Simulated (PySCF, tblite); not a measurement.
# C3H9Ga: Lewis adducts

What do calculations give for the Lewis adducts of C3H9Ga (`[CH3][Ga]([CH3])[CH3]`)?

Programs: tblite 0.8.0 and PySCF 2.14.0, with routines of our own; each step states its level. All values are computed. Atoms count from 0.

### 1 The system as given

13 atoms, charge 0, multiplicity 1; geometry from: start built from the parent or by distance geometry.

### 2 Optimising the geometry with GFN2-xTB

What the job is given:

```
{"job": {"kind": "relax", "xc": "GFN2-xTB", "basis": "xTB"}, "charge": 0, "multiplicity": 1}
C     -0.589900     1.584100     0.261100
Ga     0.104600    -0.422000     0.140800
C      2.063700    -0.366100     0.244300
C     -1.359600    -1.383400    -0.252100
H     -0.224900     2.188700    -0.584200
H     -0.259200     2.139000     1.164900
H     -1.705500     1.602200     0.163500
H      2.198000     0.531200    -0.422800
H      2.823100    -1.143700     0.096900
H      2.158100     0.000100     1.298500
H     -1.649000    -1.137000    -1.283500
H     -1.325700    -2.505300    -0.154300
H     -2.242500    -1.086900     0.412800
```

Launch:

```
OMP_NUM_THREADS=1 python redox_run.py task.json out
```

This one command runs all jobs of the session in turn.

Output:

```text
step      E/eV     max force
  0    -329.75939    5.620
  1    -330.20525    1.481
  2    -330.29274    0.925
  3    -330.37226    0.682
  4    -330.41280    0.608
  5    -330.47070    0.808
  6    -330.51126    0.693
  7    -330.54533    0.428
  8    -330.57089    0.348
  9    -330.58831    0.324
 10    -330.60091    0.264
 11    -330.61041    0.209
 12    -330.61435    0.157
 13    -330.61669    0.152
 14    -330.62005    0.159
 15    -330.62545    0.251
 16    -330.63387    0.325
 17    -330.64504    0.386
 18    -330.65780    0.386
 19    -330.66861    0.240
 20    -330.67579    0.190
 21    -330.68175    0.179
 22    -330.68774    0.235
 23    -330.69405    0.253
 24    -330.70065    0.239
 25    -330.70739    0.273
 26    -330.71461    0.211
 27    -330.72172    0.193
 28    -330.72666    0.151
 29    -330.72892    0.132
 30    -330.72959    0.076
 31    -330.73037    0.077
 32    -330.73080    0.054
 33    -330.73129    0.051
 34    -330.73152    0.051
 35    -330.73208    0.059
 36    -330.73250    0.052
 37    -330.73282    0.041
 38    -330.73300    0.035
 39    -330.73314    0.025
 40    -330.73323    0.023
 41    -330.73329    0.022
 42    -330.73336    0.028
 43    -330.73349    0.034
 44    -330.73370    0.037
 45    -330.73398    0.044
 46    -330.73422    0.038
 47    -330.73437    0.030
 48    -330.73448    0.027
 49    -330.73458    0.020
 50    -330.73463    0.014
 51    -330.73465    0.008
```

Hardware: 1 thread of Intel Xeon 6975P-C, shared host.

Step by step: (not every step is listed)

```
step  energy from step 0 (eV)  largest force (eV/Å)
   0                   0.0000                5.6198
   1                  -0.4459                1.4809
   2                  -0.5333                0.9250
   3                  -0.6129                0.6818
   4                  -0.6534                0.6083
   5                  -0.7113                0.8085
   6                  -0.7519                0.6926
   7                  -0.7859                0.4284
   8                  -0.8115                0.3475
  11                  -0.8510                0.2090
  14                  -0.8607                0.1588
  17                  -0.8856                0.3861
  20                  -0.9164                0.1897
  23                  -0.9347                0.2527
  26                  -0.9552                0.2114
  29                  -0.9695                0.1324
  32                  -0.9714                0.0540
  35                  -0.9727                0.0592
  38                  -0.9736                0.0347
  41                  -0.9739                0.0217
  44                  -0.9743                0.0365
  46                  -0.9748                0.0377
  47                  -0.9750                0.0299
  48                  -0.9751                0.0266
  49                  -0.9752                0.0195
  50                  -0.9752                0.0139
  51                  -0.9753                0.0081
```

Distances of close pairs at the start and the end, largest changes first:

| bond | before (Å) | after (Å) | change (Å) |
| --- | --- | --- | --- |
| Ga1–C3 | 1.795 | 2.047 | +0.252 |
| Ga1–C2 | 1.963 | 2.047 | +0.084 |
| C0–Ga1 | 2.126 | 2.047 | -0.079 |
| C3–H12 | 1.144 | 1.094 | -0.051 |
| C3–H11 | 1.127 | 1.093 | -0.033 |
| C2–H7 | 1.126 | 1.094 | -0.032 |
| C0–H6 | 1.120 | 1.093 | -0.027 |
| C2–H9 | 1.120 | 1.094 | -0.026 |

The end geometry stands in the next job.

### 3 Infrared spectrum with GFN2-xTB

What the job is given:

```
{"job": {"kind": "ir", "xc": "GFN2-xTB", "basis": "xTB"}, "charge": 0, "multiplicity": 1}
C     -0.681306     1.907290     0.257507
Ga    -0.005686    -0.017449     0.084017
C      1.999896    -0.380940     0.272071
C     -1.324356    -1.540390    -0.278827
H     -0.301204     2.530570    -0.557383
H     -0.340289     2.360966     1.192905
H     -1.773233     1.959597     0.235566
H      2.578230     0.278404    -0.381491
H      2.256183    -1.413783     0.021864
H      2.334384    -0.191988     1.296582
H     -1.711419    -1.486791    -1.300781
H     -0.855683    -2.519897    -0.150850
H     -2.184293    -1.484617     0.394772
```

Output:

```text
mode    cm-1     km/mol
  1     -39.4      0.01
  2     -20.0      0.02
  3      29.8      0.00
  4     118.2      2.88
  5     123.1      2.96
  6     125.6      0.51
  7     439.3      0.07
  8     509.6     68.56
  9     512.3     76.51
 10     545.4      4.04
 11     554.1      0.41
 12     557.9      0.23
 13     625.1    195.50
 14     648.8    167.56
 15     654.3    146.23
 16    1261.9      1.87
 17    1264.0      1.43
 18    1278.4      0.02
 19    1445.5      0.02
 20    1447.7      0.67
 21    1451.4      0.61
 22    1454.6      1.36
 23    1456.3      0.58
 24    1458.8      0.75
 25    2931.5      1.90
 26    2931.9      0.84
 27    2935.1      2.19
 28    2935.2    106.92
 29    2937.5      0.65
 30    2940.6      3.15
 31    2942.7      6.12
 32    2945.9     83.35
 33    2947.5     81.89
ZPE 265.988  H(298)-E 292.893  G(298)-E 177.416 kJ/mol  S 387.31 J/(mol K)
```

Which atoms move in the most intense modes:

```
cm⁻¹  km/mol                                 atoms
 510    68.6            C0 36 %, C2 24 %, Ga1 23 %
 512    76.5            C3 38 %, Ga1 24 %, C2 17 %
 625   195.5   H10 14 %, H9 14 %, H4 13 %, H7 11 %
 649   167.6  H11 31 %, H12 15 %, C3 13 %, H8 13 %
 654   146.2    H6 27 %, H8 18 %, C0 12 %, H5 11 %
2935   106.9            H10 24 %, H9 23 %, H4 22 %
2946    83.3            H6 48 %, H7 13 %, H12 10 %
2948    81.9                     H8 54 %, H11 25 %
```

### 4 Relaxing the molecule at PBE0-D3(BJ)/ma-def2-SVP

Settings changed since step 3:

```diff
@@ -1,2 +1,2 @@
-{"job": {"kind": "ir", "xc": "GFN2-xTB", "basis": "xTB"}, "charge": 0, "multiplicity": 1}
+{"job": {"xc": "PBE0", "basis": "ma-def2-SVP", "d3": "d3bj", "grid": 1, "kind": "geom"}, "charge": 0, "multiplicity": 1}
 C     -0.681306     1.907290     0.257507
```

Output:

```text
step   0  E = -2043.86139659  max force = 0.019613
step   1  E = -2043.86368128  max force = 0.009508
step   2  E = -2043.86504149  max force = 0.004508
step   3  E = -2043.86577573  max force = 0.000907
step   4  E = -2043.86578193  max force = 0.000263
optimisation converged
```

Wall time 20 s (1 thread of Intel Xeon 6975P-C, shared host); peak memory 0.55 GiB.

Along the way:

```csv
step,energy from step 0 (eV),largest force component (eV/Å)
0,0.0000,1.0085
1,-0.0622,0.4889
2,-0.0992,0.2318
3,-0.1192,0.0466
4,-0.1193,0.0135
```

Distances of close pairs at the start and the end, largest changes first:

```
  bond  before (Å)  after (Å)  change (Å)
Ga1–C3       2.047      1.974      -0.073
Ga1–C2       2.047      1.976      -0.071
C0–Ga1       2.047      1.976      -0.071
C3–H10       1.094      1.104      +0.010
 C2–H9       1.094      1.103      +0.009
 C0–H4       1.094      1.103      +0.009
 C0–H5       1.094      1.103      +0.009
 C2–H7       1.094      1.102      +0.008
```

Where it ended (Å):

```
C    -1.2879    1.4648    0.1160
Ga    0.0050   -0.0297    0.0871
C     1.9197    0.3796    0.3513
C    -0.6288   -1.8753   -0.2132
H    -1.0884    2.1533   -0.7225
H    -1.1737    2.0567    1.0393
H    -2.3335    1.1308    0.0439
H     2.2386    1.2032   -0.3079
H     2.5722   -0.4874    0.1706
H     2.0870    0.7213    1.3870
H    -0.9684   -1.9804   -1.2580
H     0.1491   -2.6316   -0.0318
H    -1.4989   -2.1016    0.4242
```

```
                         at the end point                value
  point group (found at 0.08 Å tolerance)                   C1
rotational constants (GHz, main isotopes)  5.003, 4.821, 2.573
                        dipole moment (D)                 0.02
```

### 5 Relaxing the molecule with GFN2-xTB

This step treats C5H5N, `c1ccncc1`.

What the job is given:

```
{"job": {"kind": "relax", "xc": "GFN2-xTB", "basis": "xTB"}, "charge": 0, "multiplicity": 1}
N     -1.530400    -0.261000     0.000600
C     -0.725900    -1.326800    -0.007900
C      0.656700    -1.079700     0.012700
C      1.160700     0.220200    -0.025200
C      0.256700     1.245400    -0.001900
C     -1.096800     0.998000    -0.016600
H     -1.112100    -2.348200     0.015300
H      1.332700    -1.903400     0.021600
H      2.259300     0.371000    -0.009900
H      0.597700     2.282300    -0.019200
H     -1.787900     1.807500    -0.021400
```

Output:

```text
step      E/eV     max force
  0    -439.24292    2.186
  1    -439.37317    1.100
  2    -439.42180    0.837
  3    -439.44923    0.354
  4    -439.45612    0.253
  5    -439.46066    0.217
  6    -439.46332    0.213
  7    -439.46544    0.112
  8    -439.46619    0.091
  9    -439.46651    0.051
 10    -439.46664    0.031
 11    -439.46671    0.020
 12    -439.46674    0.024
 13    -439.46678    0.020
 14    -439.46680    0.012
 15    -439.46681    0.007
```

Step by step:

```csv
step,energy from step 0 (eV),largest force (eV/Å)
0,0.0000,2.1863
1,-0.1302,1.1004
2,-0.1789,0.8371
3,-0.2063,0.3542
4,-0.2132,0.2532
5,-0.2177,0.2174
6,-0.2204,0.2132
7,-0.2225,0.1116
8,-0.2233,0.0915
9,-0.2236,0.0511
10,-0.2237,0.0309
11,-0.2238,0.0198
12,-0.2238,0.0236
13,-0.2239,0.0199
14,-0.2239,0.0121
15,-0.2239,0.0073
```

Distances of close pairs at the start and the end, largest changes first:

```
  bond  before (Å)  after (Å)  change (Å)
 C3–H8       1.109      1.081      -0.028
 C3–C4       1.367      1.386      +0.019
C5–H10       1.064      1.082      +0.018
 C1–C2       1.405      1.387      -0.018
 N0–C1       1.335      1.322      -0.014
 C2–H7       1.066      1.079      +0.014
 C4–H9       1.092      1.079      -0.012
 C4–C5       1.376      1.387      +0.011
```

The next job starts from the end point, and lists it.

### 6 Harmonic vibrations with GFN2-xTB

What the job is given:

```
{"job": {"kind": "ir", "xc": "GFN2-xTB", "basis": "xTB"}, "charge": 0, "multiplicity": 1}
N     -1.560493    -0.269241    -0.005201
C     -0.697783    -1.270396     0.004811
C      0.677717    -1.092289     0.005260
C      1.171195     0.202739    -0.006479
C      0.272123     1.257319    -0.014565
C     -1.083219     0.963137    -0.013232
H     -1.133841    -2.261247     0.012548
H      1.342289    -1.942614     0.015182
H      2.236282     0.386611    -0.009441
H      0.612865     2.281275    -0.021413
H     -1.826285     1.750047    -0.019398
```

Output:

```text
mode    cm-1     km/mol
  1     326.5      0.00
  2     375.8      3.50
  3     581.3      3.94
  4     616.9      0.59
  5     687.3     16.37
  6     720.4      6.52
  7     892.1      0.00
  8     912.6      0.57
  9     925.7      0.00
 10     937.4      0.02
 11     986.2     11.93
 12    1081.2      1.01
 13    1098.4      1.23
 14    1101.5      3.53
 15    1165.5      0.00
 16    1207.9      2.29
 17    1275.3      1.56
 18    1284.3      1.34
 19    1409.9      7.13
 20    1450.1      6.79
 21    1574.5      8.96
 22    1582.9     44.94
 23    3054.2     29.10
 24    3056.9     30.49
 25    3069.2     21.68
 26    3090.2     67.72
 27    3093.4     23.98
ZPE 224.645  H(298)-E 238.930  G(298)-E 154.081 kJ/mol  S 284.59 J/(mol K)
```

Hardware: 1 thread of Intel Xeon 6975P-C, shared host.

Which atoms move in the most intense modes:

```csv
cm⁻¹,km/mol,atoms
687,16.4,"N0 16 %, C2 14 %, C4 14 %, H10 11 %"
986,11.9,"N0 23 %, C3 15 %, C4 15 %, C2 15 %"
1583,44.9,"C5 22 %, C1 22 %, C2 20 %, C4 20 %"
3054,29.1,H6 90 %
3057,30.5,H10 90 %
3069,21.7,H8 80 %
3090,67.7,"H7 56 %, H9 34 %"
3093,24.0,"H9 50 %, H7 28 %, H8 12 %"
```

### 7 Relaxing the molecule at PBE0-D3(BJ)/ma-def2-SVP

This step treats C₅H₅N, `c1ccncc1`.

Settings changed since step 6:

```diff
@@ -1,2 +1,2 @@
-{"job": {"kind": "ir", "xc": "GFN2-xTB", "basis": "xTB"}, "charge": 0, "multiplicity": 1}
+{"job": {"xc": "PBE0", "basis": "ma-def2-SVP", "d3": "d3bj", "grid": 1, "kind": "geom"}, "charge": 0, "multiplicity": 1}
 N     -1.560493    -0.269241    -0.005201
```

Output:

```text
step   0  E = -247.82392359  max force = 0.010024
step   1  E = -247.82502267  max force = 0.001458
step   2  E = -247.82502940  max force = 0.000083
optimisation converged
```

Wall time 9.9 s (1 thread of Intel Xeon 6975P-C, shared host).

Relaxation path:

```
step  energy from step 0 (eV)  largest force component (eV/Å)
   0                   0.0000                          0.5155
   1                  -0.0299                          0.0750
   2                  -0.0301                          0.0043
```

Distances of close pairs at the start and the end, largest changes first:

| bond | before (Å) | after (Å) | change (Å) |
| --- | --- | --- | --- |
| C5–H10 | 1.082 | 1.096 | +0.014 |
| C1–H6 | 1.083 | 1.096 | +0.013 |
| C4–H9 | 1.079 | 1.092 | +0.013 |
| C2–H7 | 1.079 | 1.092 | +0.013 |
| C3–H8 | 1.081 | 1.093 | +0.012 |
| N0–C5 | 1.322 | 1.331 | +0.010 |
| N0–C1 | 1.322 | 1.331 | +0.009 |
| C4–C5 | 1.387 | 1.396 | +0.009 |

The end geometry:

```csv
atom,x (Å),y (Å),z (Å)
N0,-1.57510,-0.27710,-0.00323
C1,-0.70034,-1.28040,0.00495
C2,0.68303,-1.09539,0.00409
C3,1.17621,0.20728,-0.00581
C4,0.26773,1.26319,-0.01441
C5,-1.09565,0.96462,-0.01268
H6,-1.12142,-2.29227,0.01269
H7,1.35377,-1.95716,0.01111
H8,2.25276,0.39678,-0.00679
H9,0.60406,2.30216,-0.02238
H10,-1.83670,1.77212,-0.01937
```

```csv
at the end point,value
point group (found at 0.08 Å tolerance),C2v
"rotational constants (GHz, main isotopes)","6.045, 5.836, 2.969"
dipole moment (D),2.37
```

### 8 Relaxing the molecule with GFN2-xTB

This step treats C₂H₃N, `CC#N`.

What the job is given:

```
{"job": {"kind": "relax", "xc": "GFN2-xTB", "basis": "xTB"}, "charge": 0, "multiplicity": 1}
N      2.143300    -0.017800     0.006200
C      0.961000     0.005700    -0.014400
C     -0.478100     0.002300    -0.016900
H     -0.858100    -0.735900    -0.741200
H     -0.878800    -0.253200     0.998800
H     -0.883000     1.002900    -0.275600
```

Output:

```text
step      E/eV     max force
  0    -236.29789    4.599
  1    -235.77639   16.599
  2    -236.40230    1.553
  3    -236.41569    0.648
  4    -236.42269    0.376
  5    -236.42394    0.228
  6    -236.42536    0.085
  7    -236.42575    0.106
  8    -236.42593    0.044
  9    -236.42596    0.020
 10    -236.42600    0.035
 11    -236.42605    0.061
 12    -236.42611    0.055
 13    -236.42614    0.024
 14    -236.42615    0.012
 15    -236.42615    0.015
 16    -236.42615    0.010
 17    -236.42616    0.003
```

Hardware: 1 thread of Intel Xeon 6975P-C, shared host.

Along the way: (the energy doesn't fall at every step)

```csv
step,energy from step 0 (eV),largest force (eV/Å)
0,0.0000,4.5991
1,0.5215,16.5991
2,-0.1044,1.5533
3,-0.1178,0.6485
4,-0.1248,0.3758
5,-0.1260,0.2281
6,-0.1275,0.0850
7,-0.1279,0.1063
8,-0.1280,0.0443
9,-0.1281,0.0198
10,-0.1281,0.0347
11,-0.1282,0.0610
12,-0.1282,0.0555
13,-0.1283,0.0244
14,-0.1283,0.0119
15,-0.1283,0.0149
16,-0.1283,0.0100
17,-0.1283,0.0032
```

Distances of close pairs at the start and the end, largest changes first:

| bond | before (Å) | after (Å) | change (Å) |
| --- | --- | --- | --- |
| N0–C1 | 1.183 | 1.143 | -0.040 |
| C2–H4 | 1.121 | 1.089 | -0.032 |
| C2–H5 | 1.110 | 1.089 | -0.021 |
| C2–H3 | 1.102 | 1.089 | -0.012 |
| C1–C2 | 1.439 | 1.437 | -0.002 |

The final coordinates are the input of the step that follows.

### 9 Harmonic vibrations with GFN2-xTB

What the job is given:

```
{"job": {"kind": "ir", "xc": "GFN2-xTB", "basis": "xTB"}, "charge": 0, "multiplicity": 1}
N      2.092995    -0.004935     0.000799
C      0.950381    -0.001821    -0.003510
C     -0.486302     0.001998    -0.009053
H     -0.849452    -0.726965    -0.732517
H     -0.854722    -0.257537     0.982701
H     -0.846654     0.993241    -0.281570
```

Output:

```text
mode    cm-1     km/mol
  1     387.7      3.72
  2     387.8      3.72
  3     993.6     10.00
  4     998.6     17.82
  5     998.6     17.82
  6    1367.8     23.34
  7    1426.9     10.42
  8    1427.0     10.40
  9    2422.7    197.15
 10    3018.8      6.56
 11    3018.9      6.57
 12    3020.6      3.52
ZPE 116.450  H(298)-E 128.405  G(298)-E 56.156 kJ/mol  S 242.32 J/(mol K)
```

The strongest bands and the atoms that carry them (share of the mass-weighted mode):

```csv
cm⁻¹,km/mol,atoms
994,10.0,"C2 44 %, N0 27 %, C1 10 %"
999,17.8,"H3 39 %, C2 19 %, H4 18 %, C1 13 %"
999,17.8,"H5 35 %, H4 26 %, C2 19 %, C1 13 %"
1368,23.3,"H4 25 %, H3 25 %, H5 25 %, C2 24 %"
1427,10.4,"H5 48 %, H4 33 %, H3 14 %"
1427,10.4,"H3 50 %, H4 31 %, H5 15 %"
2423,197.2,"C1 60 %, N0 39 %"
3019,6.6,"H4 53 %, H5 36 %"
```

### 10 Geometry optimisation at PBE0-D3(BJ)/ma-def2-SVP

This step treats C2H3N, `CC#N`.

Settings changed since step 9:

```diff
@@ -1,2 +1,2 @@
-{"job": {"kind": "ir", "xc": "GFN2-xTB", "basis": "xTB"}, "charge": 0, "multiplicity": 1}
+{"job": {"xc": "PBE0", "basis": "ma-def2-SVP", "d3": "d3bj", "grid": 1, "kind": "geom"}, "charge": 0, "multiplicity": 1}
 N      2.092995    -0.004935     0.000799
```

Output:

```text
step   0  E = -132.49798970  max force = 0.037019
step   1  E = -132.49894004  max force = 0.001555
step   2  E = -132.49894302  max force = 0.000075
optimisation converged
```

It took 1.6 s on 1 thread of Intel Xeon 6975P-C, shared host.

The steps of the relaxation:

```csv
step,energy from step 0 (eV),largest force component (eV/Å)
0,0.0000,1.9036
1,-0.0259,0.0800
2,-0.0259,0.0039
```

Close pairs (by a distance rule), those that changed most:

```
 bond  before (Å)  after (Å)  change (Å)
C1–C2       1.437      1.453      +0.016
N0–C1       1.143      1.157      +0.014
C2–H3       1.089      1.099      +0.010
C2–H4       1.089      1.099      +0.010
C2–H5       1.089      1.099      +0.010
```

Final coordinates:

```csv
atom,x (Å),y (Å),z (Å)
N0,2.12294,-0.00681,0.00042
C1,0.96606,-0.00321,-0.00381
C2,-0.48674,0.00144,-0.00900
H3,-0.86580,-0.73091,-0.73581
H4,-0.87044,-0.25886,0.98764
H5,-0.86189,0.99767,-0.28293
```

| at the end point | value |
| --- | --- |
| point group (found at 0.08 Å tolerance) | C3v |
| rotational constants (GHz, main isotopes) | 157.0, 9.237, 9.237 |
| dipole moment (D) | 4.06 |

### 11 Single point (C3H9Ga): wB97X-D3(BJ)/ma-def2-SVP

Geometry: PBE0-D3(BJ)/ma-def2-SVP.

What the job is given:

```
{"job": {"kind": "sp", "xc": "wB97X", "basis": "ma-def2-SVP", "d3": "d3bj", "grid": 2}, "charge": 0, "multiplicity": 1}
C     -1.287858     1.464777     0.115997
Ga     0.005026    -0.029731     0.087140
C      1.919653     0.379595     0.351321
C     -0.628814    -1.875314    -0.213172
H     -1.088400     2.153328    -0.722536
H     -1.173742     2.056747     1.039260
H     -2.333492     1.130841     0.043883
H      2.238649     1.203244    -0.307919
H      2.572232    -0.487386     0.170581
H      2.086968     0.721282     1.387043
H     -0.968424    -1.980406    -1.258042
H      0.149098    -2.631565    -0.031833
H     -1.498907    -2.101583     0.424180
```

Output:

```text
coarse grid: 45208 points
cycle   1  E = -2044.2678555600  dE = -5.386e-01  |g| = 4.686e-01  |ddm| = 3.267e+00
cycle   2  E = -2044.2838841358  dE = -1.603e-02  |g| = 4.340e-01  |ddm| = 7.117e-01
cycle   3  E = -2044.3077220628  dE = -2.384e-02  |g| = 4.151e-02  |ddm| = 3.030e-01
cycle   4  E = -2044.3080689463  dE = -3.469e-04  |g| = 1.757e-02  |ddm| = 6.798e-02
cycle   5  E = -2044.3081623922  dE = -9.345e-05  |g| = 1.600e-03  |ddm| = 2.886e-02
cycle   6  E = -2044.3081639772  dE = -1.585e-06  |g| = 3.099e-04  |ddm| = 6.285e-03
final grid: 95264 points
cycle   7  E = -2044.3081354275  dE = -3.453e-08  |g| = 2.663e-04  |ddm| = 7.694e-04
cycle   8  E = -2044.3081354305  dE = -3.023e-09  |g| = 2.797e-04  |ddm| = 4.566e-04
cycle   9  E = -2044.3081354386  dE = -8.053e-09  |g| = 1.613e-05  |ddm| = 1.794e-04
converged SCF energy = -2044.3081354386
```

It took 3.5 s on 1 thread of Intel Xeon 6975P-C, shared host; peak memory 0.67 GiB.

(Part 1 of 3 ends here.)
